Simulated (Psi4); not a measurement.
# wB97X-V/def2-SVP run of [CSO3F3]− (SMILES [O-]S(=O)(=O)C(F)(F)F)

What is the vertical ionisation energy of [CSO3F3]− at wB97X-V/def2-SVP? 

The results are computed with Psi4 1.11.

5 further runs of the same task are left out: 3 that didn't finish, 2 set aside as unsound or not needed.

**1. The system as given**

[CSO3F3]− has 8 atoms, charge -1, and is taken as a singlet. As SMILES, `[O-]S(=O)(=O)C(F)(F)F`. Geometry: relaxed at PBE0-D4/def2-TZVPD.

Bond lengths: O1–S2 1.447 Å, S2–O3 1.447 Å, S2–O4 1.447 Å, S2–C5 1.853 Å, C5–F6 1.341 Å, C5–F7 1.341 Å, C5–F8 1.341 Å. Some angles: O1–S2–O3 115.5°, O1–S2–O4 115.5°, O1–S2–C5 102.4°, O3–S2–O4 115.5°, O3–S2–C5 102.4°, O4–S2–C5 102.4°, S2–C5–F6 111.9°, S2–C5–F7 111.9°, S2–C5–F8 111.9°, F6–C5–F7 106.9°.

**2. A single-point energy at wB97X-V/def2-SVP**

File job.json:

```json
{
 "schema_name": "qcschema_input",
 "schema_version": 1,
 "molecule": {
  "schema_name": "qcschema_molecule",
  "schema_version": 2,
  "symbols": ["O", "S", "O", "O", "C", "F", "F", "F"],
  "geometry": [-0.85438298, -3.38988521, 1.01024759, 0.97226409, -1.61613158, 0.01483435, 3.06534364, -1.02574334, 1.67138717, 1.61221984, -1.93940702, -2.62329891, -0.83312356, 1.38486689, -0.01271786, -1.61444972, 2.04011053, 2.30797921, 0.55261261, 3.31446624, -0.89693961, -2.90048394, 1.23178018, -1.47149194],
  "molecular_charge": -1,
  "molecular_multiplicity": 1,
  "fix_symmetry": "c1"
 },
 "driver": "energy",
 "model": {
  "method": "wb97x-v",
  "basis": "def2-SVP"
 },
 "keywords": {
  "reference": "rks",
  "puream": true,
  "e_convergence": 1e-09,
  "d_convergence": 1e-08,
  "scf_type": "pk",
  "dft_radial_points": 99,
  "dft_spherical_points": 590
 }
}
```

Launch:

```console
$ psi4 --qcschema job.json -n 1 --memory 2200MB
```

stdout:

```text
[...]
  Running in c1 symmetry.
[...]
  Nuclear repulsion =  555.370021796957303
[...]
  Multiplicity = 1
[...]
  Nalpha       = 37
  Nbeta        = 37
[...]
    Number of basis functions: 116
[...]
   @RKS iter   1:  -960.25874063179981    4.24784e-01   9.39630e-03 ADIIS/DIIS
[...]
   @RKS iter  12:  -960.70171090308008   -1.02318e-12   8.45864e-09 DIIS
[...]
    Orbital Energies [Eh]
    ---------------------
    Doubly Occupied:
       1A    -88.878804     2A    -24.642761     3A    -24.642692
       4A    -24.642690     5A    -19.001671     6A    -19.001621
       7A    -19.001619     8A    -10.353302     9A     -8.043971
      10A     -6.005069    11A     -6.004191    12A     -6.004191
      13A     -1.275611    14A     -1.179060    15A     -1.179058
      16A     -1.070868    17A     -0.918862    18A     -0.918859
      19A     -0.680594    20A     -0.588998    21A     -0.552202
      22A     -0.552201    23A     -0.465420    24A     -0.430854
      25A     -0.430853    26A     -0.398621    27A     -0.392345
      28A     -0.392344    29A     -0.373776    30A     -0.373776
      31A     -0.366818    32A     -0.262628    33A     -0.262627
      34A     -0.227268    35A     -0.227267    36A     -0.212687
[...]
  @RKS Final Energy:  -960.70171090308008
   => Energetics <=
    Nuclear Repulsion Energy =            555.3700217969573032
    One-Electron Energy =               -2448.2446700608857100
    Two-Electron Energy =                 996.4878578548537007
    DFT Exchange-Correlation Energy =     -64.6118305020591066
    Empirical Dispersion Energy =           0.0000000000000000
    VV10 Nonlocal Energy =                  0.2969100080538614
    Total Energy =                       -960.7017109030800839
[...]
 Multipole Moments:
 ------------------------------------------------------------------------------------
     Multipole            Electronic (a.u.)      Nuclear  (a.u.)        Total (a.u.)
 ------------------------------------------------------------------------------------
 L = 1.  Multiply by 2.5417464519 to convert [e a0] to [Debye]
 Dipole X            :         -2.9102095            2.0702787           -0.8399308
 Dipole Y            :          4.8374620           -3.4413043            1.3961577
 Dipole Z            :         -0.0444033            0.0315862           -0.0128170
 Magnitude           :                                                    1.6293877
[...]
```

The result, in JSON:

```text
{
 "driver": "energy",
 "model": {
  "method": "wb97x-v",
  "basis": "def2-SVP"
 },
 "success": true,
 "return_result": -960.7017109030801,
 "properties": {
  "calcinfo_nbasis": 116,
  "calcinfo_nmo": 116,
  "calcinfo_nalpha": 37,
  "calcinfo_nbeta": 37,
  "calcinfo_natom": 8,
  "nuclear_repulsion_energy": 555.3700217969573,
  "return_energy": -960.7017109030801,
  "scf_one_electron_energy": -2448.2446700608857,
  "scf_two_electron_energy": 996.4878578548537,
  "scf_vv10_energy": 0.29691000805386136,
  "scf_xc_energy": -64.6118305020591,
  "scf_dipole_moment": [-0.8399307718385343, 1.3961577306445765, -0.012817014441076968],
  "scf_total_energy": -960.7017109030801,
  "scf_iterations": 12
 }
}
```

It took 2.1 min on 1 thread of Intel Xeon Platinum 8375C at 2.90GHz (Ice Lake), shared host; peak memory 0.95 GiB.

**3. Doublet neutral CSO3F3, same level**

File cf3o3s.py:

```python
import psi4

psi4.set_memory('2200 MB')
psi4.set_num_threads(1)
psi4.core.set_output_file('run.log', False)

mol = psi4.geometry("""
0 2
O     -0.85438298    -3.38988521     1.01024759
S      0.97226409    -1.61613158     0.01483435
O      3.06534364    -1.02574334     1.67138717
O      1.61221984    -1.93940702    -2.62329891
C     -0.83312356     1.38486689    -0.01271786
F     -1.61444972     2.04011053     2.30797921
F      0.55261261     3.31446624    -0.89693961
F     -2.90048394     1.23178018    -1.47149194
units bohr
symmetry c1
no_reorient
no_com
""")

psi4.set_options({
    'basis': 'def2-SVP',
    'reference': 'uks',
    'puream': True,
    'e_convergence': 1e-09,
    'd_convergence': 1e-08,
    'scf_type': 'pk',
    'dft_radial_points': 99,
    'dft_spherical_points': 590,
    'maxiter': 100,
})

e_tot, wfn = psi4.energy("WB97X-V", return_wfn=True)
print('E =', round(e_tot, 9))
```

Launch:

```console
$ python cf3o3s.py
```

run.log:

```text
[...]
  Running in c1 symmetry.
[...]
  Nuclear repulsion =  555.370021796957303
[...]
  Multiplicity = 2
[...]
  Nalpha       = 37
  Nbeta        = 36
[...]
    Number of basis functions: 116
[...]
   @UKS iter   1:  -960.00278637832741    6.80738e-01   9.40546e-03 DIIS/ADIIS
[...]
   @UKS iter  19:  -960.48019483973553    9.09495e-13   5.68248e-09 DIIS
[...]
   @S^2 Observed:                7.587046994E-01
[...]
    Orbital Energies [Eh]
    ---------------------
    Alpha Occupied:
       1A    -89.140871     2A    -24.880304     3A    -24.880236
       4A    -24.880234     5A    -19.285651     6A    -19.285601
       7A    -19.285600     8A    -10.646844     9A     -8.312607
      10A     -6.273768    11A     -6.271780    12A     -6.271780
      13A     -1.513964    14A     -1.413966    15A     -1.413964
      16A     -1.349486    17A     -1.198502    18A     -1.198499
      19A     -0.949338    20A     -0.838106    21A     -0.786810
      22A     -0.786809    23A     -0.724267    24A     -0.662080
      25A     -0.662078    26A     -0.651320    27A     -0.642113
      28A     -0.642112    29A     -0.614405    30A     -0.614404
      31A     -0.592375    32A     -0.534210    33A     -0.534210
      34A     -0.499141    35A     -0.499140    36A     -0.498917
[...]
  @UKS Final Energy:  -960.48019483973553
   => Energetics <=
    Nuclear Repulsion Energy =            555.3700217969573032
    One-Electron Energy =               -2429.6569998250738536
    Two-Electron Energy =                 977.8549709833605448
    DFT Exchange-Correlation Energy =     -64.3424402377713420
    Empirical Dispersion Energy =           0.0000000000000000
    VV10 Nonlocal Energy =                  0.2942524427919307
    Total Energy =                       -960.4801948397355318
[...]
 Multipole Moments:
 ------------------------------------------------------------------------------------
     Multipole            Electronic (a.u.)      Nuclear  (a.u.)        Total (a.u.)
 ------------------------------------------------------------------------------------
 L = 1.  Multiply by 2.5417464519 to convert [e a0] to [Debye]
 Dipole X            :         -5.8766273            5.4820386           -0.3945887
 Dipole Y            :          9.7678701           -9.1119759            0.6558942
 Dipole Z            :         -0.0896758            0.0836582           -0.0060176
 Magnitude           :                                                    0.7654630
[...]
```

The script printed:

```text
E = -960.48019484
```

Wall time 3.4 min (1 thread of Intel Xeon Platinum 8375C at 2.90GHz (Ice Lake), shared host); peak memory 0.95 GiB.

**4. Summary of results**

Level: wB97X-V/def2-SVP.

| quantity | value |
| --- | --- |
| singlet [CSO3F3]−: total energy | -960.70171 Eh |
| singlet [CSO3F3]−: HOMO energy | -4.73 eV |
| singlet [CSO3F3]−: LUMO energy | 10.56 eV |
| singlet [CSO3F3]−: HOMO–LUMO gap (to an unbound level, set by the basis) | 15.29 eV |
| doublet neutral CSO3F3: total energy | -960.48019 Eh |
| doublet neutral CSO3F3: dipole moment | 1.95 D |
| doublet neutral CSO3F3: HOMO energy (highest over α and β) | -11.81 eV |
| doublet neutral CSO3F3: LUMO energy (lowest over α and β) | -6.25 eV |
| doublet neutral CSO3F3: ⟨S²⟩ | 0.759 |
| vertical detachment energy (to the doublet neutral) | 6.028 eV |

**Reading.** The vertical ionisation energy comes to 6.03 eV (582 kJ/mol). The negative HOMO energy of the first species, 4.73 eV, lies 1.30 eV below that difference.
